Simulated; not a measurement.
# CaHI: one candidate of a structure search, part 3 of 4

The task: take a trial cell of CaHI to zero force and stress, then test the end with a random kick.

DFT PBE, scalar-relativistic, plane waves, PAW.

### Step 4. Full relaxation

The end of the coarse run is made exact in the group found at a tolerance of 0.06 Å and reduced to its primitive cell.

input.yaml

```yaml
crystal:
  lattice:
    - [4.0314093025, 0.0, 0.0]
    - [0.0, 4.0314093025, 0.0]
    - [0.0, 0.0, 9.5875782123]
  atoms:
    - { symbol: Ca, position: [0.0, 0.5, 0.1261018146] }
    - { symbol: Ca, position: [0.5, 0.0, 0.8738981854] }
    - { symbol: H, position: [0.5, 0.5, 0.0] }
    - { symbol: H, position: [0.0, 0.0, 0.0] }
    - { symbol: I, position: [0.0, 0.5, 0.7077792089] }
    - { symbol: I, position: [0.5, 0.0, 0.2922207911] }
basis:
  ecutwfc: 420
kpoints:
  mp_grid: { grid: [6, 6, 4] }
hamiltonian:
  xc: pbe
scf:
  occupations: { method: gaussian, width: 0.02 }
output:
  forces: true
  stress: true
  eigenvalues: true
relax:
  adjacent_minimum: "off"
  f_tol: 0.01
  max_steps: 80
  cell: { stress_tol: 0.05 }
```

Run with:

```sh
$ dft run input.yaml --threads 1 --pin off --max-ram 2560MiB --backend cpu --events-out ev --progress --plain --runs-dir out
```

The program printed:

```text
Warning: RAYON_NUM_THREADS=1 ignored (pool sized by the plan → 1); use --threads N
Engine: dft, aarch64-unknown-linux-gnu
Pseudopotentials: kind: paw
Pseudopotential: Ca, paw, valence charge 10, recommended cutoff 420 eV (normal), Ca.paw
Pseudopotential: H, paw, valence charge 1, recommended cutoff 420 eV (normal), H.paw
Pseudopotential: I, paw, valence charge 17, recommended cutoff 420 eV (normal), I.paw
Functional definition: PBE
  parameter kappa = 0.804
  parameter beta = 0.06672455060314922
  exchange = pbe_x(kappa = kappa, mu = beta*pi^2/3)
  correlation = pbe_c(beta = beta)
Crystal: 6 atoms, lattice volume = 155.820 Å³
Basis set: ecut = 420 eV, 3041 PW (Γ), exchange–correlation on 54×54×144 points (8 copies of the dense FFT grid, shifted against one another)
Bands: 34, of which v1, the nominal top of the filled ones, is band 28 counted from 1 (27 counted from 0)
Symmetry: 16 space group operations
Space group: P4/nmm (ITA 129), of the structure as read, at distance tolerance 5.4e-5 Å
k-points: 30 of 144
Non-local potential: Ca, projectors of the file, l = 0: 3, l = 1: 2, l = 2: 2
Non-local potential: H, projectors of the file, l = 0: 2, l = 1: 1
Non-local potential: I, projectors of the file, l = 0: 2, l = 1: 2, l = 2: 2, l = 3: 2
PAW form: soft (Blöchl's): semilocal exchange-correlation on the pseudo side does not see the compensation charge
PAW one-centre angular grid: Ca, 110 points (default); XC on 64 Gauss nodes
PAW one-centre angular grid: H, 110 points (default); XC on 64 Gauss nodes
PAW one-centre angular grid: I, 590 points (default); XC on 64 Gauss nodes
Initial density: superposition of atomic densities (neutral atoms: chi_scale 0, normalization atom), corrected by the library's trained network
Initial wavefunctions: pseudopotential atomic-orbital guess
Functional: x = pbe(κ = 0.804, μ = 0.2195149727645171), c = pbe(β = 0.06672455060314922)
SCF iter   1: F=—  HF=-18698.022602 eV  |F-HF|=—  |Δ(HF+E_count)|=         —  Δρ=1.15e-3  dr2=3.82e-3  ethr=1.77e-3  ⟨swp⟩=12.2  Hψ=6246  notcnv=0
preconditioner: auto → Resta (q_TF=auto, 2.300 Å⁻¹)  ε∞=3.7  [insulator: Δε(μ)=3.609 eV  Ē_g=8.164 eV  σ=0.020 eV  W_gap=1.00  n_scr=38 (ndim 8)  ℏωp=13.3 eV  f_vac=0.134  D(μ)=0.00/eV (n_scr^D=0)  ε∞_Penn≈3.7]
SCF iter   2: F=—  HF=-18698.023079 eV  |F-HF|=—  |Δ(HF+E_count)|=   4.78e-4  Δρ=7.28e-4  dr2=1.43e-3  ethr=6.83e-6  ⟨swp⟩=3.6  Hψ=2276  notcnv=0  defer=51
SCF iter   3: F=—  HF=-18698.023173 eV  |F-HF|=—  |Δ(HF+E_count)|=   9.37e-5  Δρ=3.46e-4  dr2=2.25e-4  ethr=2.55e-6  ⟨swp⟩=2.0  Hψ=1348  notcnv=0  defer=51
SCF iter   4: F=—  HF=-18698.023290 eV  |F-HF|=—  |Δ(HF+E_count)|=   1.17e-4  Δρ=1.20e-4  dr2=3.65e-5  ethr=4.01e-7  ⟨swp⟩=2.0  Hψ=1229  notcnv=0  defer=51
SCF iter   5: F=—  HF=-18698.023316 eV  |F-HF|=—  |Δ(HF+E_count)|=   2.54e-5  Δρ=4.05e-5  dr2=1.18e-5  ethr=6.52e-8  ⟨swp⟩=2.0  Hψ=1302  notcnv=0  defer=51
SCF iter   6: F=—  HF=-18698.023314 eV  |F-HF|=—  |Δ(HF+E_count)|=   1.26e-6  Δρ=1.48e-5  dr2=2.00e-6  ethr=2.11e-8  ⟨swp⟩=2.0  Hψ=1163  notcnv=0  defer=51
SCF iter   7: F=—  HF=-18698.023314 eV  |F-HF|=—  |Δ(HF+E_count)|=   3.84e-7  Δρ=4.14e-6  dr2=2.08e-7  ethr=3.58e-9  ⟨swp⟩=2.0  Hψ=1189  notcnv=0  defer=51
SCF iter   8: F=-18698.023314 eV  HF=-18698.023314 eV  |F-HF|=4.40e-10  |Δ(HF+E_count)|=   4.16e-8  Δρ=6.36e-7  dr2=9.84e-10  ethr=1.79e-10  ⟨swp⟩=10.8  Hψ=4325  notcnv=0
SCF 1 converged in 8 iterations: F = -18698.023314 eV  dr2 = 9.84e-10
relax step   1: F+E_penalty+E_count = -18698.02331406 eV  Δ(F+E_penalty+E_count) = +0.000e0 eV  max|allowed force component| = 1.307e-2 eV/Å  Δτ_max = 0.0000 Å  P = -0.001 GPa  Ω = 155.820 Å³  (8 SCF iters, dr2 threshold 1.00e-7 eV, accepted)
Crystal: 6 atoms, lattice volume = 155.707 Å³
Initial density: handed on by an earlier stage of this run
Initial wavefunctions: those handed on with the density
iter 1 solved again at ethr=7.16e-7 eV; its pass at ethr=3.10e-3 eV (dr2=4.01e-4 eV) is discarded
SCF iter   1: F=—  HF=-18698.023772 eV  |F-HF|=—  |Δ(HF+E_count)|=         —  Δρ=3.50e-4  dr2=4.51e-4  ethr=7.16e-7  ⟨swp⟩=3.0  Hψ=6224  notcnv=0
preconditioner: auto → Resta (q_TF=auto, 2.301 Å⁻¹)  ε∞=3.6  [insulator: Δε(μ)=3.638 eV  Ē_g=8.177 eV  σ=0.020 eV  W_gap=1.00  n_scr=30 (ndim 8)  ℏωp=13.3 eV  f_vac=0.133  D(μ)=0.00/eV (n_scr^D=0)  ε∞_Penn≈3.6]
SCF iter   2: F=—  HF=-18698.023685 eV  |F-HF|=—  |Δ(HF+E_count)|=   8.70e-5  Δρ=1.39e-4  dr2=3.26e-5  ethr=7.16e-7  ⟨swp⟩=2.1  Hψ=1474  notcnv=0
SCF iter   3: F=—  HF=-18698.023697 eV  |F-HF|=—  |Δ(HF+E_count)|=   1.18e-5  Δρ=5.22e-5  dr2=3.20e-6  ethr=5.81e-8  ⟨swp⟩=2.1  Hψ=1384  notcnv=0
SCF iter   4: F=—  HF=-18698.023699 eV  |F-HF|=—  |Δ(HF+E_count)|=   2.46e-6  Δρ=9.56e-6  dr2=2.04e-7  ethr=5.71e-9  ⟨swp⟩=2.0  Hψ=1419  notcnv=0
SCF iter   5: F=-18698.023700 eV  HF=-18698.023699 eV  |F-HF|=1.93e-8  |Δ(HF+E_count)|=   2.17e-7  Δρ=2.46e-6  dr2=1.62e-8  ethr=8.71e-11  ⟨swp⟩=7.5  Hψ=4295  notcnv=0
SCF 2 converged in 5 iterations: F = -18698.023700 eV  dr2 = 1.62e-8
relax step   2: F+E_penalty+E_count = -18698.02369951 eV  Δ(F+E_penalty+E_count) = -3.855e-4 eV  max|allowed force component| = 2.137e-2 eV/Å  Δτ_max = 0.0035 Å  P = +0.043 GPa  Ω = 155.707 Å³  energy of the carried Pulay correction = +2.423e-5 eV  (5 SCF iters, dr2 threshold 4.88e-8 eV, accepted)
Crystal: 6 atoms, lattice volume = 155.995 Å³
iter 1 solved again at ethr=2.15e-6 eV; its pass at ethr=3.10e-3 eV (dr2=1.21e-3 eV) is discarded
SCF iter   1: F=—  HF=-18698.024206 eV  |F-HF|=—  |Δ(HF+E_count)|=         —  Δρ=4.06e-4  dr2=1.34e-3  ethr=2.15e-6  ⟨swp⟩=3.0  Hψ=6018  notcnv=0
preconditioner: auto → Resta (q_TF=auto, 2.300 Å⁻¹)  ε∞=3.6  [insulator: Δε(μ)=3.667 eV  Ē_g=8.196 eV  σ=0.020 eV  W_gap=1.00  n_scr=30 (ndim 8)  ℏωp=13.3 eV  f_vac=0.135  D(μ)=0.00/eV (n_scr^D=0)  ε∞_Penn≈3.6]
SCF iter   2: F=—  HF=-18698.023926 eV  |F-HF|=—  |Δ(HF+E_count)|=   2.80e-4  Δρ=1.46e-4  dr2=8.18e-5  ethr=2.15e-6  ⟨swp⟩=2.0  Hψ=1226  notcnv=0
SCF iter   3: F=—  HF=-18698.023916 eV  |F-HF|=—  |Δ(HF+E_count)|=   1.01e-5  Δρ=5.93e-5  dr2=8.16e-6  ethr=1.46e-7  ⟨swp⟩=2.0  Hψ=1261  notcnv=0
SCF iter   4: F=—  HF=-18698.023916 eV  |F-HF|=—  |Δ(HF+E_count)|=   4.33e-7  Δρ=2.22e-5  dr2=8.46e-7  ethr=1.46e-8  ⟨swp⟩=2.0  Hψ=1469  notcnv=0
SCF iter   5: F=-18698.023916 eV  HF=-18698.023916 eV  |F-HF|=5.66e-8  |Δ(HF+E_count)|=   2.31e-7  Δρ=4.20e-6  dr2=2.82e-8  ethr=5.10e-11  ⟨swp⟩=6.6  Hψ=5297  notcnv=0
SCF 3 converged in 5 iterations: F = -18698.023916 eV  dr2 = 2.82e-8
relax step   3: F+E_penalty+E_count = -18698.02391648 eV  Δ(F+E_penalty+E_count) = -2.170e-4 eV  max|allowed force component| = 2.505e-3 eV/Å  Δτ_max = 0.0045 Å  P = +0.048 GPa  Ω = 155.995 Å³  energy of the carried Pulay correction = -3.759e-5 eV  (5 SCF iters, dr2 threshold 2.86e-8 eV, accepted)
Crystal: 6 atoms, lattice volume = 156.872 Å³
Basis set: ecut = 420 eV, 3057 PW (Γ), exchange–correlation on 54×54×144 points (8 copies of the dense FFT grid, shifted against one another)
iter 1 solved again at ethr=1.31e-5 eV; its pass at ethr=3.10e-3 eV (dr2=7.32e-3 eV) is discarded
SCF iter   1: F=—  HF=-18698.025872 eV  |F-HF|=—  |Δ(HF+E_count)|=         —  Δρ=1.03e-3  dr2=8.22e-3  ethr=1.31e-5  ⟨swp⟩=2.0  Hψ=5995  notcnv=0
preconditioner: auto → Resta (q_TF=auto, 2.298 Å⁻¹)  ε∞=3.6  [insulator: Δε(μ)=3.711 eV  Ē_g=8.213 eV  σ=0.020 eV  W_gap=1.00  n_scr=30 (ndim 8)  ℏωp=13.3 eV  f_vac=0.139  D(μ)=0.00/eV (n_scr^D=0)  ε∞_Penn≈3.6]
SCF iter   2: F=—  HF=-18698.024127 eV  |F-HF|=—  |Δ(HF+E_count)|=   1.74e-3  Δρ=4.04e-4  dr2=4.70e-4  ethr=1.31e-5  ⟨swp⟩=2.7  Hψ=1461  notcnv=0
SCF iter   3: F=—  HF=-18698.024027 eV  |F-HF|=—  |Δ(HF+E_count)|=   9.98e-5  Δρ=1.68e-4  dr2=4.73e-5  ethr=8.39e-7  ⟨swp⟩=2.0  Hψ=1265  notcnv=0
SCF iter   4: F=—  HF=-18698.024043 eV  |F-HF|=—  |Δ(HF+E_count)|=   1.60e-5  Δρ=5.54e-5  dr2=6.05e-6  ethr=8.45e-8  ⟨swp⟩=2.0  Hψ=1439  notcnv=0
SCF iter   5: F=—  HF=-18698.024041 eV  |F-HF|=—  |Δ(HF+E_count)|=   2.10e-6  Δρ=1.11e-5  dr2=2.36e-7  ethr=1.08e-8  ⟨swp⟩=2.1  Hψ=1533  notcnv=0
SCF iter   6: F=—  HF=-18698.024042 eV  |F-HF|=—  |Δ(HF+E_count)|=   5.23e-7  Δρ=4.25e-6  dr2=3.50e-8  ethr=4.21e-10  ⟨swp⟩=2.1  Hψ=1350  notcnv=0
SCF iter   7: F=-18698.024042 eV  HF=-18698.024042 eV  |F-HF|=2.00e-9  |Δ(HF+E_count)|=   3.46e-8  Δρ=8.45e-7  dr2=1.28e-9  ethr=1.68e-11  ⟨swp⟩=7.0  Hψ=4197  notcnv=0
SCF 4 converged in 7 iterations: F = -18698.024042 eV  dr2 = 1.28e-9
relax step   4: F+E_penalty+E_count = -18698.02404183 eV  Δ(F+E_penalty+E_count) = -1.253e-4 eV  max|allowed force component| = 9.831e-3 eV/Å  Δτ_max = 0.0141 Å  P = +0.035 GPa  Ω = 156.872 Å³  energy of the carried Pulay correction = -2.251e-4 eV  (7 SCF iters, dr2 threshold 9.43e-9 eV, accepted)
Crystal: 6 atoms, lattice volume = 158.489 Å³
Basis set: ecut = 420 eV, 3065 PW (Γ), exchange–correlation on 54×54×144 points (8 copies of the dense FFT grid, shifted against one another)
iter 1 solved again at ethr=4.54e-5 eV; its pass at ethr=3.10e-3 eV (dr2=2.54e-2 eV) is discarded
SCF iter   1: F=—  HF=-18698.030093 eV  |F-HF|=—  |Δ(HF+E_count)|=         —  Δρ=1.96e-3  dr2=2.65e-2  ethr=4.54e-5  ⟨swp⟩=2.7  Hψ=6081  notcnv=0
preconditioner: auto → Resta (q_TF=auto, 2.294 Å⁻¹)  ε∞=3.6  [insulator: Δε(μ)=3.770 eV  Ē_g=8.231 eV  σ=0.020 eV  W_gap=1.00  n_scr=30 (ndim 8)  ℏωp=13.2 eV  f_vac=0.148  D(μ)=0.00/eV (n_scr^D=0)  ε∞_Penn≈3.6]
SCF iter   2: F=—  HF=-18698.024256 eV  |F-HF|=—  |Δ(HF+E_count)|=   5.84e-3  Δρ=7.71e-4  dr2=1.69e-3  ethr=4.54e-5  ⟨swp⟩=3.4  Hψ=1594  notcnv=0
SCF iter   3: F=—  HF=-18698.023986 eV  |F-HF|=—  |Δ(HF+E_count)|=   2.70e-4  Δρ=3.45e-4  dr2=1.54e-4  ethr=3.01e-6  ⟨swp⟩=2.0  Hψ=1284  notcnv=0
SCF iter   4: F=—  HF=-18698.024006 eV  |F-HF|=—  |Δ(HF+E_count)|=   1.94e-5  Δρ=5.56e-5  dr2=9.85e-6  ethr=2.75e-7  ⟨swp⟩=2.0  Hψ=1310  notcnv=0
SCF iter   5: F=—  HF=-18698.024021 eV  |F-HF|=—  |Δ(HF+E_count)|=   1.52e-5  Δρ=1.78e-5  dr2=6.95e-7  ethr=1.76e-8  ⟨swp⟩=2.0  Hψ=1484  notcnv=0
SCF iter   6: F=—  HF=-18698.024023 eV  |F-HF|=—  |Δ(HF+E_count)|=   1.54e-6  Δρ=6.00e-6  dr2=5.58e-8  ethr=1.24e-9  ⟨swp⟩=2.0  Hψ=1497  notcnv=0
SCF iter   7: F=—  HF=-18698.024023 eV  |F-HF|=—  |Δ(HF+E_count)|=   9.87e-8  Δρ=1.61e-6  dr2=3.35e-9  ethr=9.97e-11  ⟨swp⟩=2.0  Hψ=1638  notcnv=0
SCF iter   8: F=—  HF=-18698.024023 eV  |F-HF|=—  |Δ(HF+E_count)|=   7.79e-9  Δρ=2.45e-7  dr2=1.25e-10  ethr=5.99e-12  ⟨swp⟩=2.3  Hψ=1672  notcnv=0
SCF iter   9: F=-18698.024023 eV  HF=-18698.024023 eV  |F-HF|=7.28e-12  |Δ(HF+E_count)|=  2.26e-10  Δρ=8.06e-8  dr2=1.32e-11  ethr=1.00e-12  ⟨swp⟩=6.4  Hψ=3799  notcnv=0
SCF 5 converged in 9 iterations: F = -18698.024023 eV  dr2 = 1.32e-11
relax step   5: F+E_penalty+E_count = -18698.02402262 eV  Δ(F+E_penalty+E_count) = +1.921e-5 eV  max|allowed force component| = 1.040e-2 eV/Å  Δτ_max = 0.0268 Å  P = +0.011 GPa  Ω = 158.489 Å³  energy of the carried Pulay correction = -5.681e-4 eV  (9 SCF iters, accepted)
Crystal: 6 atoms, lattice volume = 159.312 Å³
Basis set: ecut = 420 eV, 3097 PW (Γ), exchange–correlation on 54×54×144 points (8 copies of the dense FFT grid, shifted against one another)
iter 1 solved again at ethr=1.09e-5 eV; its pass at ethr=3.10e-3 eV (dr2=6.10e-3 eV) is discarded
SCF iter   1: F=—  HF=-18698.025494 eV  |F-HF|=—  |Δ(HF+E_count)|=         —  Δρ=1.04e-3  dr2=6.83e-3  ethr=1.09e-5  ⟨swp⟩=2.9  Hψ=5915  notcnv=0
preconditioner: auto → Resta (q_TF=auto, 2.292 Å⁻¹)  ε∞=3.6  [insulator: Δε(μ)=3.768 eV  Ē_g=8.204 eV  σ=0.020 eV  W_gap=1.00  n_scr=30 (ndim 8)  ℏωp=13.2 eV  f_vac=0.152  D(μ)=0.00/eV (n_scr^D=0)  ε∞_Penn≈3.6]
SCF iter   2: F=—  HF=-18698.024000 eV  |F-HF|=—  |Δ(HF+E_count)|=   1.49e-3  Δρ=4.24e-4  dr2=4.12e-4  ethr=1.09e-5  ⟨swp⟩=2.5  Hψ=1449  notcnv=0
SCF iter   3: F=—  HF=-18698.023916 eV  |F-HF|=—  |Δ(HF+E_count)|=   8.36e-5  Δρ=1.73e-4  dr2=4.66e-5  ethr=7.35e-7  ⟨swp⟩=2.0  Hψ=1262  notcnv=0
SCF iter   4: F=—  HF=-18698.023924 eV  |F-HF|=—  |Δ(HF+E_count)|=   7.57e-6  Δρ=4.70e-5  dr2=4.91e-6  ethr=8.32e-8  ⟨swp⟩=2.0  Hψ=1431  notcnv=0
SCF iter   5: F=—  HF=-18698.023921 eV  |F-HF|=—  |Δ(HF+E_count)|=   2.18e-6  Δρ=1.10e-5  dr2=2.67e-7  ethr=8.76e-9  ⟨swp⟩=2.3  Hψ=1599  notcnv=0
SCF iter   6: F=—  HF=-18698.023922 eV  |F-HF|=—  |Δ(HF+E_count)|=   5.07e-7  Δρ=3.98e-6  dr2=2.83e-8  ethr=4.77e-10  ⟨swp⟩=2.0  Hψ=1320  notcnv=0
SCF iter   7: F=-18698.023922 eV  HF=-18698.023922 eV  |F-HF|=1.82e-9  |Δ(HF+E_count)|=   2.54e-8  Δρ=7.62e-7  dr2=9.70e-10  ethr=1.21e-11  ⟨swp⟩=6.9  Hψ=4166  notcnv=0
SCF 6 converged in 7 iterations: F = -18698.023922 eV  dr2 = 9.70e-10
relax step   6: F+E_penalty+E_count = -18698.02392194 eV  Δ(F+E_penalty+E_count) = +1.007e-4 eV  max|allowed force component| = 2.936e-3 eV/Å  Δτ_max = 0.0141 Å  P = +0.001 GPa  Ω = 159.312 Å³  energy of the carried Pulay correction = -7.414e-4 eV  (7 SCF iters, dr2 threshold 6.76e-9 eV, accepted)
Initial wavefunctions: pseudopotential atomic-orbital guess (no wavefunctions were taken with the density)
iter 1 solved again at ethr=1.86e-6 eV; its pass at ethr=3.10e-3 eV (dr2=1.04e-3 eV) is discarded
SCF iter   1: F=—  HF=-18698.014211 eV  |F-HF|=—  |Δ(HF+E_count)|=         —  Δρ=4.05e-4  dr2=6.26e-6  ethr=1.86e-6  ⟨swp⟩=3.0  Hψ=8635  notcnv=0
eigensolver tolerance schedule: the retry pair's looser diagonalisation over-reported the residual by 165.65 of it (diagonalisation noise at 0.11 of the residual, at the tolerance the schedule requests for it); recorded, not acted on — ethr = c·dr2/N_el stays at c = 1.0e-1
preconditioner: auto → Resta (q_TF=auto, 2.292 Å⁻¹)  ε∞=3.6  [insulator: Δε(μ)=3.747 eV  Ē_g=8.180 eV  σ=0.020 eV  W_gap=1.00  n_scr=30 (ndim 8)  ℏωp=13.2 eV  f_vac=0.151  D(μ)=0.00/eV (n_scr^D=0)  ε∞_Penn≈3.6]
SCF iter   2: F=—  HF=-18698.021578 eV  |F-HF|=—  |Δ(HF+E_count)|=   7.37e-3  Δρ=2.04e-4  dr2=1.51e-6  ethr=1.12e-8  ⟨swp⟩=3.0  Hψ=1744  notcnv=0
SCF iter   3: F=—  HF=-18698.024755 eV  |F-HF|=—  |Δ(HF+E_count)|=   3.18e-3  Δρ=1.34e-5  dr2=9.78e-8  ethr=2.70e-9  ⟨swp⟩=2.7  Hψ=1592  notcnv=0
SCF iter   4: F=—  HF=-18698.024768 eV  |F-HF|=—  |Δ(HF+E_count)|=   1.29e-5  Δρ=3.25e-6  dr2=1.12e-8  ethr=1.75e-10  ⟨swp⟩=2.0  Hψ=1335  notcnv=0
SCF iter   5: F=—  HF=-18698.024769 eV  |F-HF|=—  |Δ(HF+E_count)|=   6.21e-7  Δρ=6.74e-7  dr2=2.35e-9  ethr=2.01e-11  ⟨swp⟩=2.2  Hψ=1373  notcnv=0
SCF iter   6: F=—  HF=-18698.024769 eV  |F-HF|=—  |Δ(HF+E_count)|=   5.46e-9  Δρ=2.77e-7  dr2=2.56e-10  ethr=4.20e-12  ⟨swp⟩=2.0  Hψ=1306  notcnv=0
SCF iter   7: F=-18698.024769 eV  HF=-18698.024769 eV  |F-HF|=1.60e-10  |Δ(HF+E_count)|=  6.11e-10  Δρ=1.07e-7  dr2=5.20e-11  ethr=1.00e-12  ⟨swp⟩=6.2  Hψ=3847  notcnv=0
SCF 7 converged in 7 iterations: F = -18698.024769 eV  dr2 = 5.20e-11
relax step   7: F+E_penalty+E_count = -18698.02476882 eV  Δ(F+E_penalty+E_count) = -8.469e-4 eV  max|allowed force component| = 3.014e-3 eV/Å  Δτ_max = 0.0000 Å  P = +0.003 GPa  Ω = 159.312 Å³  stress off target by 3.57e-3 GPa  SCF on the basis re-selected at this cell (its energy is not comparable with the rows above)  (7 SCF iters)
basis re-selected at this cell: Δ(F+E_penalty+E_count) = -8.469e-4 eV, ΔP = +0.002 GPa vs the last step (what re-selecting the basis moved, of the pressure what is left beyond the Pulay correction that the steps carried, after the strain that the cell walked since its last selection, with what the two solves' SCF thresholds leave and, on support functions, any second-order correction that the steps lacked; it is no measure of the basis error at this ecutwfc). This SCF's stress stands 3.57e-3 GPa from its target on what of the cell is left free (relax.cell.stress_tol is 5.00e-2 GPa) and its largest allowed force component is 3.01e-3 eV/Å (relax.f_tol is 1.00e-2 eV/Å): within both
SCF converged after 7 iterations
Free energy (F): -18698.024769 eV
Harris-Foulkes:  -18698.024769 eV  (|F-HF|=1.60e-10)
Internal energy: -18698.024769 eV  (E = F + TS)
E sigma→0 (E₀):  -18698.024769 eV
Fermi energy:    5.809359 eV
--- Per-component energies (eV) ---
  E_band       = -1111.102133
  E_kinetic    = 960.714313
  E_local      = -6170.895063  (includes V_loc(G=0)·N_el)
  E_nonlocal   = -51.306090
  E_hartree    = 2869.975469
  E_xc         = -549.873677
  E_vxc        = -624.498163  (∫ρ·V_xc dr)
  E_paw        = -11351.062567  (= ΣΔE_a)
  E_vpaw       = -965.065860  (= ΣTr[D̂ρ^β])
  E_aug_tail   = -0.002377  (compensation charges beyond the density's cutoff)
  E_ewald      = -4405.574776
  E_smearing   = -0.000000  (= −TS)
  E_closure    = -0.000000  (closes the sum)
  Σ components = -18698.024769   (vs F -18698.024769, Δ=0.00e0)
--- Forces (eV/Å), atoms counted from 1 ---
  atom   1  Ca     0.00000000     0.00000000    -0.00301432
  atom   2  Ca     0.00000000     0.00000000     0.00301432
  atom   3  H      0.00000000     0.00000000     0.00000000
  atom   4  H      0.00000000     0.00000000    -0.00000000
  atom   5  I      0.00000000     0.00000000    -0.00027495
  atom   6  I      0.00000000     0.00000000     0.00027495
  max |Σ_I F_I| component: 1.69e-21 eV/Å
--- Stress (GPa, compression-positive) ---
        0.003395       0.000000       0.000000
        0.000000       0.003395       0.000000
        0.000000       0.000000       0.003571
  P = ⅓ Tr σ = 0.0035 GPa (0.035 kbar)
--- Band table (eV; the first three rows and the last of 30) ---
  k-point 0: bands = ["-39.3593", "-39.3593", "-39.3569", "-39.3569", "-39.3509", "-39.3509", "-39.3508", "-39.3508", "-39.3480", "-39.3480", "-35.3809", "-35.3634", "-16.4789", "-16.3841", "-16.3626", "-16.3626", "-16.3118", "-16.3118", "-7.3643", "-7.2883", "0.2057", "2.5332", "3.2420", "3.4028", "3.7507", "3.7507", "3.7838", "3.7838", "7.7858", "8.3518", "8.7959", "8.7959", "9.0441", "9.2203"]
  k-point 1: bands = ["-39.3593", "-39.3593", "-39.3569", "-39.3569", "-39.3509", "-39.3509", "-39.3508", "-39.3508", "-39.3480", "-39.3480", "-35.3809", "-35.3634", "-16.4789", "-16.3841", "-16.3626", "-16.3626", "-16.3118", "-16.3118", "-7.3536", "-7.2994", "0.2398", "2.2884", "3.2420", "3.6994", "3.7379", "3.7379", "3.7970", "3.7970", "7.7800", "8.2683", "8.7959", "8.7959", "8.8313", "9.0950"]
  k-point 2: bands = ["-39.3593", "-39.3593", "-39.3569", "-39.3569", "-39.3509", "-39.3509", "-39.3509", "-39.3509", "-39.3480", "-39.3480", "-35.3809", "-35.3634", "-16.4788", "-16.3841", "-16.3626", "-16.3626", "-16.3118", "-16.3118", "-7.3316", "-7.3219", "0.2766", "2.1093", "3.2420", "3.7293", "3.7293", "3.8060", "3.8060", "3.9355", "7.7742", "8.0951", "8.7593", "8.7959", "8.7959", "9.0116"]
  k-point 29: bands = ["-39.3600", "-39.3600", "-39.3549", "-39.3549", "-39.3511", "-39.3511", "-39.3511", "-39.3511", "-39.3472", "-39.3472", "-35.3648", "-35.3648", "-16.4453", "-16.4453", "-16.4097", "-16.4097", "-16.3545", "-16.3545", "-6.7587", "-6.7587", "1.8151", "1.8151", "1.8472", "1.8472", "2.6825", "2.6825", "2.9840", "2.9840", "7.9327", "7.9327", "9.0018", "9.0018", "10.0443", "10.0443"]
--- Relaxed structure (6 steps of the walk, 6 accepted, 1 SCFs on fresh bases) ---
  F+E_penalty+E_count = -18698.02476882 eV   max|allowed force component| = 3.014e-3 eV/Å   (the final SCF, on the basis selected at the relaxed cell)
  cell:  # Å, volume = 159.3116 Å³
    - [4.022161031993691, -3.6071412774058056e-35, 0.0]
    - [-3.6071412774058056e-35, 4.022161031993691, 0.0]
    - [0.0, 0.0, 9.847555549222013]
  atoms:
    - { symbol: Ca, position: [8.833050560960704e-36, 0.5, 0.12350587909021835] }
    - { symbol: Ca, position: [0.5, -3.009146625961085e-36, 0.8764941209097816] }
    - { symbol: H, position: [0.5, 0.5, 4.419307758257628e-34] }
    - { symbol: H, position: [-1.6919646144938813e-35, 1.1663359015353043e-37, 4.0175525075069345e-35] }
    - { symbol: I, position: [1.928342023871703e-36, 0.5, 0.7136998437150585] }
    - { symbol: I, position: [0.5, 2.962493189899673e-36, 0.2863001562849416] }
```

It took 84 s on 1 thread of Arm Neoverse V1, shared host; peak memory 0.46 GiB.

Relaxation path:

```csv
step,energy from step 1 (eV/cell),largest force component (eV/Å),pressure (GPa),volume (Å³)
1,0.0000,0.0131,0.00,155.82
2,-0.0004,0.0214,0.04,155.71
3,-0.0006,0.0025,0.05,156.00
4,-0.0007,0.0098,0.03,156.87
5,-0.0007,0.0104,0.01,158.49
6,-0.0006,0.0029,0.00,159.31
7,-0.0015,0.0030,0.00,159.31
```

Step 1 is the start. Step 7 repeats the geometry before it on a plane-wave basis chosen anew for that cell, so its energy need not be comparable with the rows above.

|  | before | after | change |
| --- | --- | --- | --- |
| a (Å) | 4.031 | 4.022 | -0.2 % |
| b (Å) | 4.031 | 4.022 | -0.2 % |
| c (Å) | 9.588 | 9.848 | +2.7 % |
| volume (Å³/atom) | 25.97 | 26.55 | +2.2 % |
| shortest distance (Å) | 2.350 | 2.350 | 0.0 % |
| space group (0.01 Å) | P4/nmm | P4/nmm | same |

Forces and stress were held to the start's 16 operations: a distortion of lower symmetry was not tested.

(Part 3 of 4 ends here.)
